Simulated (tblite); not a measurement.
**C8H16 (1,1-dimethylcyclohexane) at GFN2-xTB**

What is the electrostatic solvation energy at fixed shape (ddCOSMO, ε = 24.5) of C8H16 (1,1-dimethylcyclohexane) at GFN2-xTB? The job is set up through a Python script.

The calculation is run with tblite 0.8.0.

2 further runs of the same task are left out: 2 set aside as unsound or not needed.

## 1. The structure to begin with

C8H16: 24 atoms, total charge 0, spin state singlet. As SMILES, `CC1(C)CCCCC1`. The coordinates come from a GFN2-xTB relaxation. This is one conformer, not always the lowest.

Some bond lengths: C1–C2 1.530 Å, C2–C3 1.533 Å, C2–C4 1.536 Å, C4–C5 1.526 Å, C5–C6 1.525 Å, C6–C7 1.525 Å, C2–C8 1.536 Å, C7–C8 1.526 Å, C1–H9 1.088 Å, C1–H10 1.085 Å, C1–H11 1.088 Å, C3–H12 1.088 Å, C3–H13 1.088 Å, C3–H14 1.088 Å, C4–H15 1.093 Å, C4–H16 1.093 Å. Some angles: C1–C2–C3 108.1°, C1–C2–C4 111.0°, C1–C2–C8 111.0°, C3–C2–C4 108.8°, C3–C2–C8 108.8°, C4–C2–C8 109.2°, C2–C4–C5 113.2°, C4–C5–C6 110.6°, C5–C6–C7 110.2°, C6–C7–C8 110.6°.

## 2. A calculation of the kind “dissociation” at GFN2-xTB

File xtb_job.py:

```python
import json
import numpy as np
from tblite.interface import Calculator
from tblite.interface import symbols_to_numbers

geometry = """
C      0.340120    -1.183030    -1.424140
C      0.356510    -0.768240     0.048920
C      0.987770    -1.907670     0.856720
C     -1.068850    -0.524420     0.567200
C     -1.717850     0.723220    -0.025960
C     -0.855990     1.952670     0.238370
C      0.540560     1.751200    -0.339580
C      1.192120     0.504620     0.252670
H      1.353620    -1.372370    -1.772020
H     -0.095720    -0.414400    -2.054650
H     -0.239810    -2.094960    -1.551270
H      1.019600    -1.660440     1.915870
H      2.005070    -2.095680     0.519980
H      0.412780    -2.823600     0.737750
H     -1.687710    -1.398660     0.351630
H     -1.027610    -0.409450     1.653550
H     -2.706710     0.860390     0.418000
H     -1.856300     0.599180    -1.101260
H     -0.780610     2.116120     1.316260
H     -1.320060     2.837650    -0.202680
H      1.162890     2.621540    -0.118730
H      0.476420     1.661790    -1.425270
H      1.327740     0.662020     1.325920
H      2.182030     0.362520    -0.187290
"""
lines = [l.split() for l in geometry.strip().splitlines()]
symbols = [l[0] for l in lines]
numbers = np.array(symbols_to_numbers(symbols))
positions = np.array([l[1:4] for l in lines], float) / 0.52917721

def run(atoms, charge, uhf):
    tb = Calculator("GFN2-xTB", numbers[atoms], positions[atoms], charge=charge, uhf=uhf)
    tb.set("verbosity", 0)
    return tb.singlepoint()

res = run(list(range(len(numbers))), 0, 0)
a, b = [0, 1, 2, 3, 4, 5, 6, 7, 8, 9, 10, 11, 12, 13, 14, 15, 16, 17, 18, 20, 21, 22, 23], [19]  # atoms on either side of the bond
channels = [[0, 1, 0, 1], [1, 0, -1, 0]]  # charge and unpaired electrons of a, then of b
print(f"whole molecule: E = {res.get('energy'):.8f} Eh")
print("fragment a:", " ".join(symbols[i] for i in a), "  fragment b:", " ".join(symbols[i] for i in b))
de = []
for qa, na, qb, nb in channels:
    ea, eb = run(a, qa, na).get("energy"), run(b, qb, nb).get("energy")
    de.append(float(ea + eb - res.get("energy")))
    print(f"a({qa:+d}, {na}) + b({qb:+d}, {nb}): E(a) = {ea:.6f}, E(b) = {eb:.6f} Eh, snapping energy {de[-1] * 27.211386:.3f} eV")
out = {k: np.asarray(res.get(k)).tolist() for k in ("energy", "gradient", "charges", "dipole", "orbital-energies", "orbital-occupations")}
out.update(symbols=symbols, positions=(positions * 0.529177210903).tolist(), snap=de)
json.dump(out, open("results.json", "w"))
```

Run with:

```sh
$ python xtb_job.py
```

The program printed:

```text
whole molecule: E = -25.31912708 Eh
fragment a: C C C C C C C C H H H H H H H H H H H H H H H   fragment b: H
a(+0, 1) + b(+0, 1): E(a) = -24.715902, E(b) = -0.393483 Eh, snapping energy 5.707 eV
a(+1, 0) + b(-1, 0): E(a) = -24.279022, E(b) = -0.610747 Eh, snapping energy 11.683 eV
```

Run time: 0.39 s. Hardware: 1 thread of Intel Xeon at 2.50GHz (Skylake/Cascade Lake), shared host.

## 3. A calculation of the kind “dissociation” at GFN2-xTB (ddCOSMO ε = 24.5)

File molecule.sdf:

```

     RDKit          3D

 24 24  0  0  0  0  0  0  0  0999 V2000
    0.3401   -1.1830   -1.4241 C   0  0  0  0  0  0  0  0  0  0  0  0
    0.3565   -0.7682    0.0489 C   0  0  0  0  0  0  0  0  0  0  0  0
    0.9878   -1.9077    0.8567 C   0  0  0  0  0  0  0  0  0  0  0  0
   -1.0688   -0.5244    0.5672 C   0  0  0  0  0  0  0  0  0  0  0  0
   -1.7178    0.7232   -0.0260 C   0  0  0  0  0  0  0  0  0  0  0  0
   -0.8560    1.9527    0.2384 C   0  0  0  0  0  0  0  0  0  0  0  0
    0.5406    1.7512   -0.3396 C   0  0  0  0  0  0  0  0  0  0  0  0
    1.1921    0.5046    0.2527 C   0  0  0  0  0  0  0  0  0  0  0  0
    1.3536   -1.3724   -1.7720 H   0  0  0  0  0  0  0  0  0  0  0  0
   -0.0957   -0.4144   -2.0546 H   0  0  0  0  0  0  0  0  0  0  0  0
   -0.2398   -2.0950   -1.5513 H   0  0  0  0  0  0  0  0  0  0  0  0
    1.0196   -1.6604    1.9159 H   0  0  0  0  0  0  0  0  0  0  0  0
    2.0051   -2.0957    0.5200 H   0  0  0  0  0  0  0  0  0  0  0  0
    0.4128   -2.8236    0.7378 H   0  0  0  0  0  0  0  0  0  0  0  0
   -1.6877   -1.3987    0.3516 H   0  0  0  0  0  0  0  0  0  0  0  0
   -1.0276   -0.4094    1.6536 H   0  0  0  0  0  0  0  0  0  0  0  0
   -2.7067    0.8604    0.4180 H   0  0  0  0  0  0  0  0  0  0  0  0
   -1.8563    0.5992   -1.1013 H   0  0  0  0  0  0  0  0  0  0  0  0
   -0.7806    2.1161    1.3163 H   0  0  0  0  0  0  0  0  0  0  0  0
   -1.3201    2.8376   -0.2027 H   0  0  0  0  0  0  0  0  0  0  0  0
    1.1629    2.6215   -0.1187 H   0  0  0  0  0  0  0  0  0  0  0  0
    0.4764    1.6618   -1.4253 H   0  0  0  0  0  0  0  0  0  0  0  0
    1.3277    0.6620    1.3259 H   0  0  0  0  0  0  0  0  0  0  0  0
    2.1820    0.3625   -0.1873 H   0  0  0  0  0  0  0  0  0  0  0  0
  2  1  1  0
  3  2  1  0
  4  2  1  0
  5  4  1  0
  6  5  1  0
  7  6  1  0
  8  7  1  0
  8  2  1  0
  9  1  1  0
 10  1  1  0
 11  1  1  0
 12  3  1  0
 13  3  1  0
 14  3  1  0
 15  4  1  0
 16  4  1  0
 17  5  1  0
 18  5  1  0
 19  6  1  0
 20  6  1  0
 21  7  1  0
 22  7  1  0
 23  8  1  0
 24  8  1  0
M  END
$$$$
```

File xtb_job.py:

```python
import json
import numpy as np
from tblite.interface import Calculator
from rdkit import Chem

mol = Chem.MolFromMolFile("molecule.sdf", removeHs=False, sanitize=False)
symbols = [a.GetSymbol() for a in mol.GetAtoms()]
numbers = np.array([a.GetAtomicNum() for a in mol.GetAtoms()])
positions = mol.GetConformer().GetPositions() / 0.5291772

def run(atoms, charge, uhf):
    tb = Calculator("GFN2-xTB", numbers[atoms], positions[atoms], charge=charge, uhf=uhf)
    tb.set("verbosity", 0)
    tb.add("ddX-solvation", 24.5, "cosmo")
    return tb.singlepoint()

res = run(list(range(len(numbers))), 0, 0)
a, b = [0, 1, 2, 3, 4, 5, 6, 7, 8, 9, 10, 11, 12, 13, 14, 15, 16, 17, 18, 19, 20, 21, 22], [23]  # atoms on either side of the bond
channels = [[0, 1, 0, 1], [1, 0, -1, 0]]  # charge and unpaired electrons of a, then of b
print(f"whole molecule: E = {res.get('energy'):.8f} Eh")
print("fragment a:", " ".join(symbols[i] for i in a), "  fragment b:", " ".join(symbols[i] for i in b))
de = []
for qa, na, qb, nb in channels:
    ea, eb = run(a, qa, na).get("energy"), run(b, qb, nb).get("energy")
    de.append(float(ea + eb - res.get("energy")))
    print(f"a({qa:+d}, {na}) + b({qb:+d}, {nb}): E(a) = {ea:.6f}, E(b) = {eb:.6f} Eh, snapping energy {de[-1] * 2625.4996:.3f} kJ/mol")
out = {k: np.asarray(res.get(k)).tolist() for k in ("energy", "gradient", "charges", "dipole", "orbital-energies", "orbital-occupations")}
out.update(symbols=symbols, positions=(positions * 0.529177210903).tolist(), snap=de)
json.dump(out, open("results.json", "w"))
```

Run with:

```sh
$ python xtb_job.py
```

The program printed:

```text
whole molecule: E = -25.31921606 Eh
fragment a: C C C C C C C C H H H H H H H H H H H H H H H   fragment b: H
a(+0, 1) + b(+0, 1): E(a) = -24.715800, E(b) = -0.393483 Eh, snapping energy 551.181 kJ/mol
a(+1, 0) + b(-1, 0): E(a) = -24.357010, E(b) = -0.802065 Eh, snapping energy 420.452 kJ/mol
```

It took 4.8 s on 1 thread of Intel Xeon at 2.50GHz (Skylake/Cascade Lake), shared host.

## 4. Results

Level: GFN2-xTB.

| quantity | value |
| --- | --- |
| gas phase: total energy | -25.31913 Eh |
| gas phase: dipole moment | 0.03 D |
| gas phase: HOMO energy | -10.96 eV |
| gas phase: LUMO energy | 1.89 eV |
| gas phase: HOMO–LUMO gap | 12.85 eV |
| gas phase: largest force on an atom | 0.008 eV/Å |
| ddCOSMO, ε = 24.5: total energy | -25.31922 Eh |
| ddCOSMO, ε = 24.5: dipole moment | 0.04 D |
| ddCOSMO, ε = 24.5: HOMO energy | -10.98 eV |
| ddCOSMO, ε = 24.5: LUMO energy | 1.87 eV |
| ddCOSMO, ε = 24.5: HOMO–LUMO gap | 12.85 eV |
| ddCOSMO, ε = 24.5: largest force on an atom | 0.012 eV/Å |
| energy change from gas to solvent at fixed shape | -0.002 eV |

The solvent model (ddCOSMO, ε = 24.5) lowers the energy by 0.00 eV (−0.1 kcal/mol) at the same shape. It holds the electrostatic part alone, without cavity or dispersion terms. Mulliken charges (ddCOSMO, ε = 24.5) run from -0.11 on C3 to +0.04 on H10.
